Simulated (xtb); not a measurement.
# triplet SiNH4SeF, step by step

Aim: a structure relaxation (triplet SiNH4SeF, GFN0-xTB), then the harmonic vibrations (triplet SiNH4SeF, GFN0-xTB) of FH4NSeSi. 

Program for the calculation: xtb 6.7.1.

5 further runs of the same task are left out: 1 for a known fault of the program, 1 that didn't finish, 3 set aside as unsound or not needed.

## (1) The molecule

The species is SiNH4SeF (8 atoms), meant as a triplet with charge 0. SMILES of the parent species: `N[SiH](F)[SeH]`. The coordinates come from a PBE0-D4/def2-TZVP relaxation. This is one conformer, not always the lowest. That shape belongs to the parent species and isn't relaxed for this state. The run starts from this shape.

Bond lengths: N1–Si2 1.695 Å, Si2–F3 1.597 Å, Si2–Se4 2.261 Å, N1–H5 1.005 Å, N1–H6 1.007 Å, Si2–H7 1.481 Å, Se4–H8 1.469 Å. Angles: N1–Si2–F3 105.7°, N1–Si2–Se4 109.2°, F3–Si2–Se4 113.9°, N1–Si2–H7 118.3°, F3–Si2–H7 105.0°, Se4–Si2–H7 104.9°, Si2–N1–H5 121.5°, Si2–N1–H6 121.9°, Si2–Se4–H8 92.3°, H5–N1–H6 113.0°.

## (2) A geometry optimisation at GFN0-xTB (run 1)

The input, start.xyz:

```xyz
8
FH4NSeSi
N     -0.34190     1.11760    -0.25570
Si     0.64330    -0.19330     0.17170
F      0.88400    -0.05940     1.74430
Se    -0.37390    -2.11900    -0.43720
H     -0.87140     1.12030    -1.11000
H     -0.18900     2.04080     0.11590
H      1.99890    -0.27400    -0.41910
H     -1.65780    -1.69010     0.13430
```

Started as:

```bash
$ xtb start.xyz --gfn 0 --uhf 2 --pop --json --opt vtight -P 1 | tee out.txt
```

Standard output:

```text
* xtb version 6.7.1
   ID    Z sym.   atoms
    1    7 N      1
    2   14 Si     2
    3    9 F      3
    4   34 Se     4
    5    1 H      5-8

           -------------------------------------------------
          |                Calculation Setup                |
           -------------------------------------------------

          program call               : xtb start.xyz --gfn 0 --uhf 2 --pop --json --opt vtight -P 1
          coordinate file            : start.xyz
          omp threads                :                     1

           -------------------------------------------------
          |                 G F N 0 - x T B                 |
           -------------------------------------------------

      * Hamiltonian:
        H0-scaling (s, p, d)           2.000000    2.486800    2.270000
        zeta-weighting                 1.000000
      * Dispersion:
        s8                             2.850000
        a1                             0.800000
        a2                             4.600000
        s9                             0.000000
      * Repulsion:
        kExp                           1.500000
        rExp                           1.000000
      * Coulomb:
        alpha                          0.000000
        third order                    atomic
        anisotropic                    false
      * Polar bond correction:
        rad-shift                      0.053700
        strength                      -0.012900
        en-exp                         3.484700
        en-scale                       0.509700

          ...................................................
          :                      SETUP                      :
          :.................................................:
          :  # basis functions                  36          :
          :  # atomic orbitals                  34          :
          :  # shells                           18          :
          :  # electrons                        26          :
          :  electronic temp.          300.0000000     K    :
          :  accuracy                    1.0000000          :
          :  -> integral cutoff          0.2500000E+02      :
          :  -> integral neglect         0.1000000E-07      :
          ...................................................
  Checking positiv definite overlap ...  done.

         #    Occupation            Energy/Eh            Energy/eV
      -------------------------------------------------------------
         1        2.0000           -0.8207628             -22.3341
       ...           ...                  ...                  ...
         8        2.0000           -0.4578106             -12.4577
         9        2.0000           -0.4490067             -12.2181
        10        2.0000           -0.4469286             -12.1615
[... 8 lines of this table left out ...]
        19                         -0.1165654              -3.1719
       ...                                ...                  ...
        34                          0.8740544              23.7842
      -------------------------------------------------------------
                  HL-Gap            0.0363896 Eh            0.9902 eV
             Fermi-level            0.0000000 Eh            0.0000 eV

 EHT (total)                   0 d,  0 h,  0 min,  0.003 sec
 EHT setup                      ...        0 min,  0.000 sec (  2.323%)
 Coordination number            ...        0 min,  0.000 sec (  0.874%)
 EEQ model density              ...        0 min,  0.000 sec (  1.497%)
 D4 Dispersion                  ...        0 min,  0.000 sec (  3.568%)
 Integral evaluation            ...        0 min,  0.001 sec ( 30.203%)
 Cholesky factorization         ...        0 min,  0.000 sec (  1.530%)
 Zeroth order Hamiltonian       ...        0 min,  0.000 sec ( 12.387%)
 Gradient calculation           ...        0 min,  0.001 sec ( 43.420%)

         :::::::::::::::::::::::::::::::::::::::::::::::::::::
         ::                     SUMMARY                     ::
         :::::::::::::::::::::::::::::::::::::::::::::::::::::
         :: total energy             -13.940522564756 Eh    ::
         :: gradient norm              0.101074121226 Eh/a0 ::
         :: HOMO-LUMO gap              0.990211617434 eV    ::
         ::.................................................::
         :: H0 energy                -13.873073434520 Eh    ::
         :: repulsion energy           0.115927989792 Eh    ::
         :: electrostat energy        -0.181465111060 Eh    ::
         :: -> Gsolv                   0.000000000000 Eh    ::
         ::    -> Gsasa                0.000000000000 Eh    ::
         ::    -> Gshift               0.000000000000 Eh    ::
         :: dispersion energy         -0.001912008968 Eh    ::
         :: short-range corr.         -0.000000000000 Eh    ::
         :: add. restraining           0.000000000000 Eh    ::
         :: total charge              -0.000000000000 e     ::
         :::::::::::::::::::::::::::::::::::::::::::::::::::::

[... 48 lines left out ...]
 * total energy  :   -13.9405226 Eh     change        0.0000000E+00 Eh
[... 26 lines left out ...]
 * total energy  :   -13.9846908 Eh     change       -0.9372378E-02 Eh
[... 26 lines left out ...]
 * total energy  :   -13.9916355 Eh     change       -0.7351288E-03 Eh
[... 26 lines left out ...]
 * total energy  :   -13.9922764 Eh     change       -0.1235511E-03 Eh
[... 26 lines left out ...]
 * total energy  :   -13.9924420 Eh     change       -0.5505604E-04 Eh
[... 26 lines left out ...]
 * total energy  :   -13.9926938 Eh     change       -0.8290897E-04 Eh
[... 26 lines left out ...]
 * total energy  :   -13.9928408 Eh     change       -0.1114104E-03 Eh
[... 37 lines left out ...]
 * total energy  :   -13.9930204 Eh     change       -0.5497337E-04 Eh
[... 26 lines left out ...]
 * total energy  :   -13.9931825 Eh     change       -0.5321824E-04 Eh
[... 26 lines left out ...]
 * total energy  :   -13.9934296 Eh     change       -0.1106013E-03 Eh
[... 26 lines left out ...]
 * total energy  :   -13.9948664 Eh     change       -0.7557652E-03 Eh
[... 26 lines left out ...]
 * total energy  :   -14.0093687 Eh     change       -0.9837534E-02 Eh
[... 26 lines left out ...]
 * total energy  :   -14.0687950 Eh     change       -0.1061525E-01 Eh
[... 26 lines left out ...]
 * total energy  :   -14.0734337 Eh     change       -0.5224100E-03 Eh
[... 37 lines left out ...]
 * total energy  :   -14.0738489 Eh     change       -0.3296047E-04 Eh
[... 26 lines left out ...]
 * total energy  :   -14.0739860 Eh     change       -0.3449301E-04 Eh
[... 26 lines left out ...]
 * total energy  :   -14.0740812 Eh     change       -0.2644094E-04 Eh
[... 26 lines left out ...]
 * total energy  :   -14.0741541 Eh     change       -0.2701585E-04 Eh
[... 26 lines left out ...]
 * total energy  :   -14.0741874 Eh     change       -0.7838761E-05 Eh
[... 26 lines left out ...]
 * total energy  :   -14.0742123 Eh     change       -0.1205481E-04 Eh
[... 26 lines left out ...]
 * total energy  :   -14.0743118 Eh     change       -0.4530978E-04 Eh
[... 26 lines left out ...]
 * total energy  :   -14.0744125 Eh     change       -0.3653012E-04 Eh
[... 37 lines left out ...]
 * total energy  :   -14.0744817 Eh     change       -0.1910859E-04 Eh
[... 26 lines left out ...]
 * total energy  :   -14.0745344 Eh     change       -0.1697504E-04 Eh
[... 26 lines left out ...]
 * total energy  :   -14.0737760 Eh     change        0.8367872E-03 Eh
[... 26 lines left out ...]
 * total energy  :   -14.0746746 Eh     change        0.9091572E-04 Eh
[... 26 lines left out ...]
 * total energy  :   -14.0753313 Eh     change       -0.3355406E-03 Eh
[... 26 lines left out ...]
 * total energy  :   -14.0757686 Eh     change       -0.5075836E-04 Eh
[... 26 lines left out ...]
 * total energy  :   -14.0759920 Eh     change       -0.1104901E-03 Eh
[... 26 lines left out ...]
 * total energy  :   -14.0761953 Eh     change       -0.5062574E-04 Eh
[... 26 lines left out ...]
 * total energy  :   -14.0762409 Eh     change       -0.9625922E-05 Eh
[... 37 lines left out ...]
 * total energy  :   -14.0762550 Eh     change       -0.2734979E-05 Eh
[... 26 lines left out ...]
 * total energy  :   -14.0762581 Eh     change       -0.4602911E-06 Eh
[... 26 lines left out ...]
 * total energy  :   -14.0762588 Eh     change       -0.1674391E-06 Eh
[... 22 lines left out ...]
   *** GEOMETRY OPTIMIZATION CONVERGED AFTER 102 ITERATIONS ***
[... 48 lines left out ...]
          |                Final Singlepoint                |
[... 16 lines left out ...]
         #    Occupation            Energy/Eh            Energy/eV
      -------------------------------------------------------------
         1        2.0000           -0.8196103             -22.3027
       ...           ...                  ...                  ...
         8        2.0000           -0.4605522             -12.5323
         9        2.0000           -0.4520297             -12.3004
        10        2.0000           -0.4433398             -12.0639
[... 8 lines of this table left out ...]
        19                         -0.1168262              -3.1790
       ...                                ...                  ...
        34                          0.8416770              22.9032
      -------------------------------------------------------------
                  HL-Gap            0.1806547 Eh            4.9159 eV
             Fermi-level            0.0000000 Eh            0.0000 eV

 EHT (total)                   0 d,  0 h,  0 min,  0.003 sec
 EHT setup                      ...        0 min,  0.000 sec (  1.469%)
 Coordination number            ...        0 min,  0.000 sec (  0.586%)
 EEQ model density              ...        0 min,  0.000 sec (  0.863%)
 D4 Dispersion                  ...        0 min,  0.000 sec (  2.573%)
 Integral evaluation            ...        0 min,  0.001 sec ( 32.432%)
 Cholesky factorization         ...        0 min,  0.000 sec (  1.027%)
 Zeroth order Hamiltonian       ...        0 min,  0.000 sec ( 10.716%)
 Gradient calculation           ...        0 min,  0.001 sec ( 46.084%)

         :::::::::::::::::::::::::::::::::::::::::::::::::::::
         ::                     SUMMARY                     ::
         :::::::::::::::::::::::::::::::::::::::::::::::::::::
         :: total energy             -14.076259005748 Eh    ::
         :: gradient norm              0.000034116829 Eh/a0 ::
         :: HOMO-LUMO gap              4.915865202047 eV    ::
         ::.................................................::
         :: H0 energy                -14.009451915880 Eh    ::
         :: repulsion energy           0.098852753078 Eh    ::
         :: electrostat energy        -0.163880457117 Eh    ::
         :: -> Gsolv                   0.000000000000 Eh    ::
         ::    -> Gsasa                0.000000000000 Eh    ::
         ::    -> Gshift               0.000000000000 Eh    ::
         :: dispersion energy         -0.001779385829 Eh    ::
         :: short-range corr.         -0.000000000000 Eh    ::
         :: add. restraining           0.000000000000 Eh    ::
         :: total charge               0.000000000000 e     ::
         :::::::::::::::::::::::::::::::::::::::::::::::::::::

           -------------------------------------------------
          |                Property Printout                |
           -------------------------------------------------

    * Orbital Energies and Occupations

         #    Occupation            Energy/Eh            Energy/eV
      -------------------------------------------------------------
         1        2.0000           -0.8196103             -22.3027
         2        2.0000           -0.7595548             -20.6685
         3        2.0000           -0.6904112             -18.7870
[... 21 lines of this table left out ...]
        25                         -0.0093105              -0.2534
       ...                                ...                  ...
        34                          0.8416770              22.9032
      -------------------------------------------------------------
                  HL-Gap            0.1806547 Eh            4.9159 eV
             Fermi-level            0.0000000 Eh            0.0000 eV

     #   Z          covCN         q      C6AA      α(0)
     1   7 N        2.587    -1.118    57.101    11.312
     2  14 Si       3.375     0.742   138.924    22.547
     3   9 F        0.705    -0.243    11.747     3.949
[... 4 lines of this table left out ...]
     8   1 H        0.924    -0.014     3.307     2.844

 Mol. C6AA /au·bohr⁶  :       1796.340296
 Mol. C8AA /au·bohr⁸  :      84435.841363
 Mol. α(0) /au        :         71.944861

Wiberg/Mayer (AO) data.
largest (>0.10) Wiberg bond orders for each atom

 ---------------------------------------------------------------------------
     #   Z sym  total        # sym  WBO       # sym  WBO       # sym  WBO
 ---------------------------------------------------------------------------
     1   7 N    3.136 --     2 Si   0.964     5 H    0.956     6 H    0.951
                             4 Se   0.239
     2  14 Si   3.867 --     3 F    1.032     1 N    0.964     8 H    0.906
                             7 H    0.906
     3   9 F    1.061 --     2 Si   1.032
     4  34 Se   0.270 --     1 N    0.239
     5   1 H    0.972 --     1 N    0.956
     6   1 H    0.974 --     1 N    0.951
     7   1 H    0.920 --     2 Si   0.906
     8   1 H    0.922 --     2 Si   0.906
 ---------------------------------------------------------------------------

Topologies differ in total number of bonds
Writing topology from bond orders to xtbtopo.mol

 dipole moment from electron density (au)
     X       Y       Z
   0.9259   0.7500  -1.1755  total (Debye):    4.254

           -------------------------------------------------
          |                Geometry Summary                 |
           -------------------------------------------------

      molecular mass/u    :      144.0817566
   center of mass at/Å    :       -1.3570873      -0.3335623       0.4918784
  moments of inertia/u·Å² :        0.5805613E+02   0.5418426E+03   0.5758201E+03
rotational constants/cm⁻¹ :        0.2903678E+00   0.3111168E-01   0.2927587E-01

 * 6 selected distances

     #   Z          #   Z                                           value/Å
     1   7 N        2  14 Si                                      1.7450824 (max)
     2  14 Si       3   9 F                                       1.6295873
     1   7 N        5   1 H                                       1.0139155 (min)
     1   7 N        6   1 H                                       1.0148839
     2  14 Si       7   1 H                                       1.4376449
     2  14 Si       8   1 H                                       1.4368334

 * 4 distinct bonds (by element types)

   Z      Z             #   av. dist./Å        max./Å        min./Å
   1 H    7 N           2     1.0143997     1.0148839     1.0139155
   1 H   14 Si          2     1.4372392     1.4376449     1.4368334
   7 N   14 Si          1     1.7450824     1.7450824     1.7450824
   9 F   14 Si          1     1.6295873     1.6295873     1.6295873

optimized geometry written to: xtbopt.xyz

           -------------------------------------------------
          | TOTAL ENERGY              -14.076259005748 Eh   |
          | GRADIENT NORM               0.000034116829 Eh/α |
          | HOMO-LUMO GAP               4.915865202047 eV   |
           -------------------------------------------------

------------------------------------------------------------------------
------------------------------------------------------------------------
 total:
 * wall-time:     0 d,  0 h,  0 min,  0.289 sec
 *  cpu-time:     0 d,  0 h,  0 min,  0.289 sec
 * ratio c/w:     1.000 speedup
 SCF:
 * wall-time:     0 d,  0 h,  0 min,  0.003 sec
 *  cpu-time:     0 d,  0 h,  0 min,  0.003 sec
 * ratio c/w:     0.999 speedup
 ANC optimizer:
 * wall-time:     0 d,  0 h,  0 min,  0.275 sec
 *  cpu-time:     0 d,  0 h,  0 min,  0.275 sec
 * ratio c/w:     1.000 speedup
```

Standard error:

```text
normal termination of xtb
```

It took 0.32 s on 1 thread of Intel Xeon Platinum 8259CL at 2.50GHz (Skylake/Cascade Lake), shared host.

Steps, from the record of the run:

```
step  energy from the first frame kept (eV)
   0                                 0.0000
   5                                -1.3708
  10                                -1.4100
  15                                -1.4197
  20                                -1.4270
  25                                -1.4342
  30                                -1.4788
  35                                -3.2016
  40                                -3.6226
  45                                -3.6317
  50                                -3.6356
  55                                -3.6374
  60                                -3.6406
  65                                -3.6447
  70                                -3.6473
  75                                -3.6505
  80                                -3.6789
  85                                -3.6890
  90                                -3.6931
  95                                -3.6935
 100                                -3.6936
 101                                -3.6936
```

After the run. Bond lengths: N1–Si2 1.745 Å, Si2–F3 1.630 Å, N1–H5 1.014 Å, N1–H6 1.015 Å, Si2–H7 1.438 Å, Si2–H8 1.437 Å. Angles: N1–Si2–F3 101.7°, N1–Si2–H7 112.1°, N1–Si2–H8 107.9°, F3–Si2–H7 109.4°, F3–Si2–H8 110.1°, Si2–N1–H5 114.4°, Si2–N1–H6 112.5°, H7–Si2–H8 114.9°, H5–N1–H6 109.3°.

(Continued in part 2 of 2.)
